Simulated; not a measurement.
**AcP (zincblende): the equilibrium volume**

Aim: the volume at which the pressure of AcP (zincblende) vanishes. The start comes from a prototype table, not from a measured structure.

Method: DFT HSE06, scalar-relativistic, plane waves, PAW (the target; the first runs use scalar-relativistic PBE), in the unnamed code.

5 further runs of the same task are left out: 5 that didn't finish.

## Step 1: Starting point

It takes space group F-43m (No. 216, cubic). The conventional cell has a = 7.260 Å, b = 7.260 Å, c = 7.260 Å, α = 90.00°, β = 90.00°, γ = 90.00°. Ac (site symmetry -43m) has 4 P at 3.14 Å as nearest neighbours. Around P (site symmetry -43m) lie 4 Ac at 3.14 Å.

As a file:

```xyz
2
Lattice="0.0000 3.6298 3.6298 3.6298 0.0000 3.6298 3.6298 3.6298 0.0000" Properties=species:S:1:pos:R:3 pbc="T T T"
Ac    0.0000    0.0000    0.0000
P     1.8149    1.8149    1.8149
```

## Step 2: The first run (PBE, 6×6×6 mesh)

Contents of input.yaml:

```yaml
crystal:
  lattice:
    - [0.0, 3.6298165637, 3.6298165637]
    - [3.6298165637, 0.0, 3.6298165637]
    - [3.6298165637, 3.6298165637, 0.0]
  atoms:
    - { symbol: Ac, position: [0.0, 0.0, 0.0] }
    - { symbol: P, position: [0.25, 0.25, 0.25] }
basis:
  ecutwfc: 600
  ecutrho_ratio: 5
kpoints:
  mp_grid: { grid: [6, 6, 6] }
hamiltonian:
  xc: pbe
scf:
  occupations: { method: gaussian, width: 0.05 }
output:
  forces: true
  stress: true
  eigenvalues: true
```

Run with:

```bash
$ dft run input.yaml --threads 4 --pin off --max-ram 6144MiB --backend cpu --events-out ev --progress --plain --runs-dir out
```

What it wrote, shortened:

```text
Warning: RAYON_NUM_THREADS=4 ignored (pool sized by the plan → 4); use --threads N
[...]
Pseudopotentials: kind: paw
Pseudopotential: Ac, paw, valence charge 21, recommended cutoff 590 eV (normal), Ac.paw
Pseudopotential: P, paw, valence charge 5, recommended cutoff 420 eV (normal), P.paw
Functional definition: PBE
[...]
Crystal: 2 atoms, lattice volume = 95.650 Å³
Basis set: ecut = 600 eV, 3143 PW (Γ), exchange–correlation on 96×96×96 points (8 copies of the dense FFT grid, shifted against one another)
Bands: 17, of which v1, the nominal top of the filled ones, is band 13 counted from 1 (12 counted from 0)
Symmetry: 24 space group operations
Space group: F-43m (ITA 216), of the structure as read, at distance tolerance 4.6e-5 Å
[...]
SCF converged after 8 iterations
Free energy (F): -16792.140710 eV
[...]
E sigma→0 (E₀):  -16792.140710 eV
Fermi energy:    5.890246 eV
[...]
--- Forces (eV/Å), atoms counted from 1 ---
  atom   1  Ac     0.00000000     0.00000000     0.00000000
  atom   2  P     -0.00000000     0.00000000     0.00000000
[...]
--- Stress (GPa, compression-positive) ---
       -5.147942       0.000000      -0.000000
        0.000000      -5.147942       0.000000
       -0.000000       0.000000      -5.147942
  P = ⅓ Tr σ = -5.1479 GPa (-51.479 kbar)
--- Band table (eV; the first three rows and the last of 16) ---
  k-point 0: bands = ["-68.9542", "-68.9542", "-68.9439", "-68.9439", "-68.9439", "-29.6420", "-9.2488", "-9.2488", "-9.2488", "-2.8310", "4.4303", "4.4303", "4.4303", "6.4683", "8.4636", "8.4636", "9.8614"]
[...]
```

Run time: 2 s. Hardware: 4 threads of an Arm CPU, shared host; peak memory 0.51 GiB.

Result: volume 47.825 Å³/atom, pressure -5.15 GPa, mesh gap 1.16 eV.

## Step 3: Volume 46.184 Å³/atom (PBE, 6×6×6 mesh)

Edit input.yaml of step 2 so:

```diff
@@ -2,5 +2,5 @@
   lattice:
-    - [0.0, 3.6298165637, 3.6298165637]
-    - [3.6298165637, 0.0, 3.6298165637]
-    - [3.6298165637, 3.6298165637, 0.0]
+    - [0.0, 3.5878076204, 3.5878076204]
+    - [3.5878076204, 0.0, 3.5878076204]
+    - [3.5878076204, 3.5878076204, 0.0]
   atoms:
```

Run with:

```bash
$ dft run input.yaml --threads 4 --pin off --max-ram 6144MiB --backend cpu --events-out ev --progress --plain --runs-dir out
```

What it wrote, shortened:

```text
Warning: RAYON_NUM_THREADS=4 ignored (pool sized by the plan → 4); use --threads N
[...]
[... 4 set-up lines as earlier in the session ...]
[...]
Crystal: 2 atoms, lattice volume = 92.367 Å³
[...]
  atom   2  P     -0.00000000     0.00000000    -0.00000000
[...]
--- Stress (GPa, compression-positive) ---
       -4.360099       0.000000      -0.000000
        0.000000      -4.360099       0.000000
       -0.000000       0.000000      -4.360099
  P = ⅓ Tr σ = -4.3601 GPa (-43.601 kbar)
--- Band table (eV; the first three rows and the last of 16) ---
  k-point 0: bands = ["-68.5035", "-68.5035", "-68.4932", "-68.4932", "-68.4932", "-29.2079", "-8.8322", "-8.8322", "-8.8322", "-2.5881", "4.6823", "4.6823", "4.6823", "6.8208", "8.8248", "8.8248", "10.2364"]
[...]
```

Run time: 2 s. Hardware: 4 threads of an Arm CPU, shared host; peak memory 0.51 GiB.

Read off: volume 46.184 Å³/atom, pressure -4.36 GPa, gap on the mesh 1.20 eV.

## Step 4: Stepping to 43.874 Å³/atom (PBE, 6×6×6 mesh)

Edit input.yaml of step 3 so:

```diff
@@ -2,5 +2,5 @@
   lattice:
-    - [0.0, 3.5878076204, 3.5878076204]
-    - [3.5878076204, 0.0, 3.5878076204]
-    - [3.5878076204, 3.5878076204, 0.0]
+    - [0.0, 3.5269855718, 3.5269855718]
+    - [3.5269855718, 0.0, 3.5269855718]
+    - [3.5269855718, 3.5269855718, 0.0]
   atoms:
```

Run with:

```bash
$ dft run input.yaml --threads 4 --pin off --max-ram 6144MiB --backend cpu --events-out ev --progress --plain --runs-dir out
```

What it wrote, shortened:

```text
Warning: RAYON_NUM_THREADS=4 ignored (pool sized by the plan → 4); use --threads N
[...]
[... 4 set-up lines as earlier in the session ...]
[...]
Crystal: 2 atoms, lattice volume = 87.749 Å³
[...]
  atom   2  P     -0.00000000     0.00000000     0.00000000
[...]
--- Stress (GPa, compression-positive) ---
       -2.948563       0.000000      -0.000000
        0.000000      -2.948563       0.000000
        0.000000       0.000000      -2.948563
  P = ⅓ Tr σ = -2.9486 GPa (-29.486 kbar)
--- Band table (eV; the first three rows and the last of 16) ---
  k-point 0: bands = ["-67.8220", "-67.8220", "-67.8118", "-67.8118", "-67.8118", "-28.5532", "-8.2046", "-8.2046", "-8.2046", "-2.2168", "5.0676", "5.0676", "5.0676", "7.3547", "9.3702", "9.3702", "10.8005"]
[...]
```

Run time: 1.8 s. Hardware: 4 threads of an Arm CPU, shared host; peak memory 0.49 GiB.

This gives: volume 43.874 Å³/atom, pressure -2.95 GPa, mesh gap 1.25 eV.

## Step 5: Next volume: 41.681 Å³/atom (PBE, 6×6×6 mesh)

Edit input.yaml of step 4 so:

```diff
@@ -2,5 +2,5 @@
   lattice:
-    - [0.0, 3.5269855718, 3.5269855718]
-    - [3.5269855718, 0.0, 3.5269855718]
-    - [3.5269855718, 3.5269855718, 0.0]
+    - [0.0, 3.4671946046, 3.4671946046]
+    - [3.4671946046, 0.0, 3.4671946046]
+    - [3.4671946046, 3.4671946046, 0.0]
   atoms:
```

Run with:

```bash
$ dft run input.yaml --threads 4 --pin off --max-ram 6144MiB --backend cpu --events-out ev --progress --plain --runs-dir out
```

What it wrote, shortened:

```text
Warning: RAYON_NUM_THREADS=4 ignored (pool sized by the plan → 4); use --threads N
[...]
[... 4 set-up lines as earlier in the session ...]
[...]
Crystal: 2 atoms, lattice volume = 83.361 Å³
[...]
  atom   2  P     -0.00000000     0.00000000     0.00000000
[...]
--- Stress (GPa, compression-positive) ---
       -1.196845       0.000000      -0.000000
        0.000000      -1.196845       0.000000
       -0.000000       0.000000      -1.196845
  P = ⅓ Tr σ = -1.1968 GPa (-11.968 kbar)
--- Band table (eV; the first three rows and the last of 16) ---
  k-point 0: bands = ["-67.1173", "-67.1173", "-67.1072", "-67.1072", "-67.1072", "-27.8786", "-7.5584", "-7.5584", "-7.5584", "-1.8264", "5.4718", "5.4718", "5.4718", "7.9084", "9.9343", "9.9343", "11.3813"]
[...]
```

It took 1.7 s on 4 threads of an Arm CPU, shared host; peak memory 0.48 GiB.

This gives: volume 41.681 Å³/atom, pressure -1.20 GPa, mesh gap 1.29 eV.

## Step 6: Stepping to 40.478 Å³/atom (PBE, 6×6×6 mesh)

Edit input.yaml of step 5 so:

```diff
@@ -2,5 +2,5 @@
   lattice:
-    - [0.0, 3.4671946046, 3.4671946046]
-    - [3.4671946046, 0.0, 3.4671946046]
-    - [3.4671946046, 3.4671946046, 0.0]
+    - [0.0, 3.4335208815, 3.4335208815]
+    - [3.4335208815, 0.0, 3.4335208815]
+    - [3.4335208815, 3.4335208815, 0.0]
   atoms:
```

Run with:

```bash
$ dft run input.yaml --threads 4 --pin off --max-ram 6144MiB --backend cpu --events-out ev --progress --plain --runs-dir out
```

What it wrote, shortened:

```text
Warning: RAYON_NUM_THREADS=4 ignored (pool sized by the plan → 4); use --threads N
[...]
[... 4 set-up lines as earlier in the session ...]
[...]
Crystal: 2 atoms, lattice volume = 80.956 Å³
[...]
  atom   2  P     -0.00000000     0.00000000     0.00000000
[...]
--- Stress (GPa, compression-positive) ---
       -0.027376      -0.000000      -0.000000
       -0.000000      -0.027376       0.000000
       -0.000000       0.000000      -0.027376
  P = ⅓ Tr σ = -0.0274 GPa (-0.274 kbar)
--- Band table (eV; the first three rows and the last of 16) ---
  k-point 0: bands = ["-66.7046", "-66.7046", "-66.6946", "-66.6946", "-66.6946", "-27.4846", "-7.1811", "-7.1811", "-7.1811", "-1.5944", "5.7114", "5.7114", "5.7114", "8.2335", "10.2649", "10.2649", "11.7205"]
[...]
```

It took 1.5 s on 4 threads of an Arm CPU, shared host; peak memory 0.47 GiB.

This gives: volume 40.478 Å³/atom, pressure -0.03 GPa, gap on the mesh 1.31 eV.

## Step 7: First run at HSE06

Edit input.yaml of step 6 so:

```diff
@@ -12,5 +12,5 @@
 kpoints:
-  mp_grid: { grid: [6, 6, 6] }
+  mp_grid: { grid: [4, 4, 4] }
 hamiltonian:
-  xc: pbe
+  xc: hse06
 scf:
```

Run with:

```bash
$ dft run input.yaml --threads 4 --pin off --max-ram 6144MiB --backend cpu --events-out ev --progress --plain --runs-dir out
```

What it wrote:

```text
Warning: output.stress: scf.convergence.dr2_threshold = 1e-7 eV (the SCF's general default) is looser than the 2e-10 eV advised for a printed stress (1e-10 eV for each atom of the cell: 2). What an SCF threshold leaves in a stress goes as its square root, and in the free energy as the threshold itself, and one threshold admits the most on a small cell: of the crystals measured, under no hybrid functional and no lock of the moments, on runs that ended without the residual-converged pass, on stresses that held no estimate of that error, the worst erred by over 100 MPa in a component at 1e-7 eV an atom and by under 5 at 1e-10. Set scf.convergence.dr2_threshold to 2e-10 eV or tighter. The threshold is an SCF's pass mark: one that does not reach it within its budget of iterations ends unconverged, or closes short of it on a stop that the run arms, and scf.convergence.dr2_threshold's page says what that costs each kind of run
Warning: output.stress: scf.exx.energy_threshold = 1e-6 eV is looser than the 2e-8 eV advised for a stress under a hybrid functional (1e-8 eV for each atom of the cell: 2). Every SCF of the exchange loop can meet its threshold on dr2 while the loop round them stops early: no threshold on dr2 bounds what that leaves in the stress. Set scf.exx.energy_threshold to 2e-8 eV or tighter. The threshold is the loop's pass mark: a loop that does not reach it within its budget of cycles ends unconverged, and scf.exx.energy_threshold's page has the law
Warning: RAYON_NUM_THREADS=4 ignored (pool sized by the plan → 4); use --threads N
Engine: dft, aarch64-unknown-linux-gnu
[... 3 set-up lines as earlier in the session ...]
Functional definition: HSE06
  parameter a = 0.25
  parameter omega = 0.11/bohr
  exchange = pbe_x - a*pbe_x_sr(omega) + a*exact_x_sr(omega)
  correlation = pbe_c
Crystal: 2 atoms, lattice volume = 80.956 Å³
Basis set: ecut = 600 eV, 2733 PW (Γ), exchange–correlation on 90×90×90 points (8 copies of the dense FFT grid, shifted against one another)
Bands: 17, of which v1, the nominal top of the filled ones, is band 13 counted from 1 (12 counted from 0)
[... 1 set-up line as earlier in the session ...]
Space group: F-43m (ITA 216), of the structure as read, at distance tolerance 4.3e-5 Å
k-points: 8 of 64 (time reversal used)
Non-local potential: Ac, projectors of the file, l = 0: 3, l = 1: 3, l = 2: 3, l = 3: 3
Non-local potential: P, projectors of the file, l = 0: 2, l = 1: 2, l = 2: 2
PAW form: soft (Blöchl's): semilocal exchange-correlation on the pseudo side does not see the compensation charge
PAW frozen core: Ac, regenerated for the run's functional, and the local potential with it (the file was generated under x = pbe(κ = 0.804, μ = 0.2195149727645171), c = pbe(β = 0.06672455060314922))
PAW frozen core: P, regenerated for the run's functional, and the local potential with it (the file was generated under x = pbe(κ = 0.804, μ = 0.2195149727645171), c = pbe(β = 0.06672455060314922))
PAW one-centre angular grid: Ac, 590 points (default); XC on 64 Gauss nodes
PAW one-centre angular grid: P, 110 points (default); XC on 64 Gauss nodes
Initial density: superposition of atomic densities (chi_scale 0.1, normalization cell, long waves kept (reshape's long-wave potential 0.00 eV rms))
Initial wavefunctions: pseudopotential atomic-orbital guess
Functional: x = pbe(κ = 0.804, μ = 0.2195149727645171), c = pbe(β = 0.06672455060314922), warm-up for x = pbe(κ = 0.804, μ = 0.2195149727645171) + 0.25 (exact − pbe) at short range (hse, ω = 0.20786987370883472 Å⁻¹), c = pbe(β = 0.06672455060314922); HSE06 as pw.x's `hse` composes it (authors' and Libxc's form: `xc: wpbeh`)
SCF iter   1: F=—  HF=-16792.651846 eV  |F-HF|=—  |Δ(HF+E_count)|=         —  Δρ=2.90e-2  dr2=1.78e0  ethr=1.00e-1  ⟨swp⟩=7.1  Hψ=378  notcnv=0
preconditioner: auto → none  [insulator: Δε(μ)=2.055 eV  Ē_g=11.509 eV  σ=0.050 eV  W_gap=1.00  n_scr=14 (ndim 8)  ℏωp=15.4 eV  f_vac=0.000  D(μ)=0.00/eV (n_scr^D=0)]
SCF iter   2: F=—  HF=-16792.468035 eV  |F-HF|=—  |Δ(HF+E_count)|=   1.84e-1  Δρ=1.64e-2  dr2=3.20e-1  ethr=6.86e-3  ⟨swp⟩=6.6  Hψ=451  notcnv=0  defer=6
SCF iter   3: F=—  HF=-16792.409950 eV  |F-HF|=—  |Δ(HF+E_count)|=   5.81e-2  Δρ=6.53e-3  dr2=5.06e-2  ethr=1.23e-3  ⟨swp⟩=5.0  Hψ=382  notcnv=0  defer=3
SCF iter   4: F=—  HF=-16792.410958 eV  |F-HF|=—  |Δ(HF+E_count)|=   1.01e-3  Δρ=2.21e-3  dr2=6.32e-3  ethr=1.95e-4  ⟨swp⟩=4.0  Hψ=305  notcnv=0  defer=3
iter 5 solved again at ethr=7.36e-7 eV; its pass at ethr=2.43e-5 eV (dr2=1.91e-4 eV) is discarded
SCF iter   5: F=—  HF=-16792.412163 eV  |F-HF|=—  |Δ(HF+E_count)|=   1.20e-3  Δρ=4.81e-4  dr2=1.90e-4  ethr=7.36e-7  ⟨swp⟩=4.8  Hψ=667  notcnv=0  defer=1
SCF iter   6: F=-16792.412279 eV  HF=-16792.412277 eV  |F-HF|=2.04e-6  |Δ(HF+E_count)|=   1.14e-4  Δρ=6.90e-5  dr2=6.26e-6  ethr=7.29e-7  ⟨swp⟩=3.1  Hψ=268  notcnv=0  defer=1
SCF 1 stopped early in 6 iterations: F = -16792.412279 eV  dr2 = 6.26e-6
Initial density: handed on by an earlier stage of this run
Initial wavefunctions: those handed on with the density
Functional: x = pbe(κ = 0.804, μ = 0.2195149727645171) + 0.25 (exact − pbe) at short range (hse, ω = 0.20786987370883472 Å⁻¹), c = pbe(β = 0.06672455060314922); HSE06 as pw.x's `hse` composes it (authors' and Libxc's form: `xc: wpbeh`)
Exchange kernel: α = 0.2500, screened, ω = 0.2079 Å⁻¹, Wigner–Seitz truncation, v(0) = 1043.0262 eV·Å³, q-mesh 4×4×4, nearest image of the exchange supercell L = 19.42 Å, pair-density grid 24×24×24, without the augmentation charges, whose exchange is taken in its separable form by FFT convolution over the k-point mesh (sized by the pseudopotential files, 32×32×32 at the most), smooth part of the exact exchange by density-matrix convolution
Frozen-core exchange: fock
SCF iter   1: F=—  HF=-16794.798067 eV  |F-HF|=—  |Δ(HF+E_count)|=         —  Δρ=2.88e-3  dr2=1.35e-2  ethr=2.41e-7  ⟨swp⟩=12.1  Hψ=886  notcnv=0
preconditioner: auto → none  [insulator: Δε(μ)=1.996 eV  Ē_g=12.512 eV  σ=0.050 eV  W_gap=1.00  n_scr=14 (ndim 8)  ℏωp=15.4 eV  f_vac=0.071  D(μ)=0.00/eV (n_scr^D=0)]
SCF iter   2: F=—  HF=-16794.793895 eV  |F-HF|=—  |Δ(HF+E_count)|=   4.17e-3  Δρ=9.73e-4  dr2=9.72e-4  ethr=2.41e-7  ⟨swp⟩=5.6  Hψ=497  notcnv=0
SCF iter   3: F=—  HF=-16794.800167 eV  |F-HF|=—  |Δ(HF+E_count)|=   6.27e-3  Δρ=4.89e-4  dr2=3.53e-4  ethr=2.41e-7  ⟨swp⟩=5.9  Hψ=480  notcnv=0
SCF iter   4: F=—  HF=-16794.800050 eV  |F-HF|=—  |Δ(HF+E_count)|=   1.18e-4  Δρ=9.15e-5  dr2=1.79e-5  ethr=2.41e-7  ⟨swp⟩=4.0  Hψ=320  notcnv=0
SCF iter   5: F=-16794.800202 eV  HF=-16794.800203 eV  |F-HF|=1.38e-6  |Δ(HF+E_count)|=   1.53e-4  Δρ=5.07e-5  dr2=2.70e-6  ethr=9.48e-9  ⟨swp⟩=5.9  Hψ=507  notcnv=0
SCF 2 stopped early in 5 iterations: F = -16794.800202 eV  dr2 = 2.70e-6
hybrid outer 1: dexx = +7.557e-3 eV, tail = 1.25e-5 eV
Exchange kernel: α = 0.2500, screened, ω = 0.2079 Å⁻¹, Wigner–Seitz truncation, v(0) = 1043.0262 eV·Å³, q-mesh 4×4×4, nearest image of the exchange supercell L = 19.42 Å, pair-density grid 24×24×24, without the augmentation charges, whose exchange is taken in its separable form by FFT convolution over the k-point mesh (sized by the pseudopotential files, 32×32×32 at the most), smooth part of the exact exchange by density-matrix convolution
Frozen-core exchange: fock
SCF iter   1: F=—  HF=-16794.800241 eV  |F-HF|=—  |Δ(HF+E_count)|=         —  Δρ=1.59e-5  dr2=4.32e-7  ethr=2.40e-7  ⟨swp⟩=7.8  Hψ=397  notcnv=0
preconditioner: auto → none  [insulator: Δε(μ)=1.997 eV  Ē_g=12.516 eV  σ=0.050 eV  W_gap=1.00  n_scr=14 (ndim 8)  ℏωp=15.4 eV  f_vac=0.081  D(μ)=0.00/eV (n_scr^D=0)]
SCF iter   2: F=—  HF=-16794.800241 eV  |F-HF|=—  |Δ(HF+E_count)|=   4.95e-8  Δρ=7.79e-6  dr2=6.10e-8  ethr=1.56e-9  ⟨swp⟩=4.4  Hψ=308  notcnv=0
SCF iter   3: F=—  HF=-16794.800241 eV  |F-HF|=—  |Δ(HF+E_count)|=   2.09e-7  Δρ=2.93e-6  dr2=1.57e-8  ethr=1.10e-10  ⟨swp⟩=5.6  Hψ=477  notcnv=0  defer=2
SCF iter   4: F=-16794.800241 eV  HF=-16794.800241 eV  |F-HF|=1.27e-9  |Δ(HF+E_count)|=   4.51e-9  Δρ=8.79e-7  dr2=2.37e-9  ethr=5.24e-11  ⟨swp⟩=3.2  Hψ=285  notcnv=0  defer=2
SCF 3 converged in 4 iterations: F = -16794.800241 eV  dr2 = 2.37e-9
  Residual-converged pass: ⟨swp⟩=3.5  Hψ=346  notcnv=0  max |occ|·‖R‖ = 2.2e-6 eV (tolerance 2.4e-6 eV)  dr2=2.32e-9  dr2_onsite=2.18e-11  max |Δocc| = 3.0e-182
hybrid outer 2: dexx = +2.632e-7 eV, tail = 5.32e-9 eV, Δε = 2.39e-3 eV (about 7.37e-5 eV left of the loop's levels)
hybrid SCF converged: 2 outer / 9 inner (+6 warm-up), last move |dexx| = 2.63e-7 eV, tail = 5.32e-9 eV
Stability not checked: this state was not tested for a lower state beside it, because the functional holds exact exchange (a hybrid, or Hartree-Fock), whose exchange loop this test does not read (fock_operator; see scf.lower_state_search)
Free energy (F): -16794.800241 eV
Frozen-core exchange: fock
Harris-Foulkes:  -16794.800241 eV  (|F-HF|=1.27e-9)
Internal energy: -16794.800241 eV  (E = F + TS)
E sigma→0 (E₀):  -16794.800241 eV
Fermi energy:    7.507614 eV
--- Per-component energies (eV) ---
  E_band       = -783.428417
  E_kinetic    = 464.870544
  E_local      = -4071.745621  (includes V_loc(G=0)·N_el)
  E_nonlocal   = 661.570856
  E_hartree    = 1469.667797
  E_xc         = -534.343039
  E_vxc        = -226.434051  (∫ρ·V_xc dr)
  E_exx        = -67.825081  (= α·E_x^exact, valence–valence)
  E_paw        = -12299.748512  (= ΣΔE_a)
  E_vpaw       = -415.375280  (= ΣTr[D̂ρ^β])
  E_aug_tail   = 0.000622  (compensation charges beyond the density's cutoff)
  E_ewald      = -2416.651655
  E_core_change = -0.596151  (= ΣΔE_core)
  E_smearing   = -0.000000  (= −TS)
  E_closure    = -0.000001  (closes the sum)
  Σ components = -16794.800241   (vs F -16794.800241, Δ=0.00e0)
--- Forces (eV/Å), atoms counted from 1 ---
  atom   1  Ac     0.00000000    -0.00000000    -0.00000000
  atom   2  P     -0.00000000     0.00000000    -0.00000000
  max |Σ_I F_I| component: 9.25e-17 eV/Å
--- Stress (GPa, compression-positive) ---
       -0.184173       0.000000      -0.000000
        0.000000      -0.184173       0.000000
       -0.000000       0.000000      -0.184173
  P = ⅓ Tr σ = -0.1842 GPa (-1.842 kbar)
--- Band table (eV; the first three rows and the last of 8) ---
  k-point 0: bands = ["-69.9563", "-69.9563", "-69.9507", "-69.9507", "-69.9507", "-29.9668", "-8.5625", "-8.5625", "-8.5625", "-2.9858", "5.1794", "5.1794", "5.1794", "8.5049", "10.6962", "10.6962", "12.4886"]
  k-point 1: bands = ["-69.9563", "-69.9563", "-69.9508", "-69.9507", "-69.9507", "-29.9621", "-8.8185", "-8.5909", "-8.5909", "-2.5594", "4.9193", "5.4188", "5.4188", "9.8834", "10.3598", "10.3598", "12.2312"]
  k-point 2: bands = ["-69.9563", "-69.9563", "-69.9508", "-69.9507", "-69.9507", "-29.9573", "-9.0451", "-8.6190", "-8.6190", "-2.1970", "5.1953", "5.6214", "5.6214", "10.3281", "10.8197", "11.0418", "11.0418"]
  k-point 7: bands = ["-69.9563", "-69.9563", "-69.9508", "-69.9508", "-69.9507", "-29.9541", "-9.0122", "-8.7648", "-8.7054", "-1.8881", "5.1186", "5.3767", "6.5081", "8.6880", "10.2108", "11.7620", "11.9410"]
```

It took 84 s on 4 threads of an Arm CPU, shared host; peak memory 4.3 GiB.

This gives: volume 40.478 Å³/atom, pressure -0.18 GPa, gap on the mesh 2.00 eV.

(Part 1 of 2 ends here.)
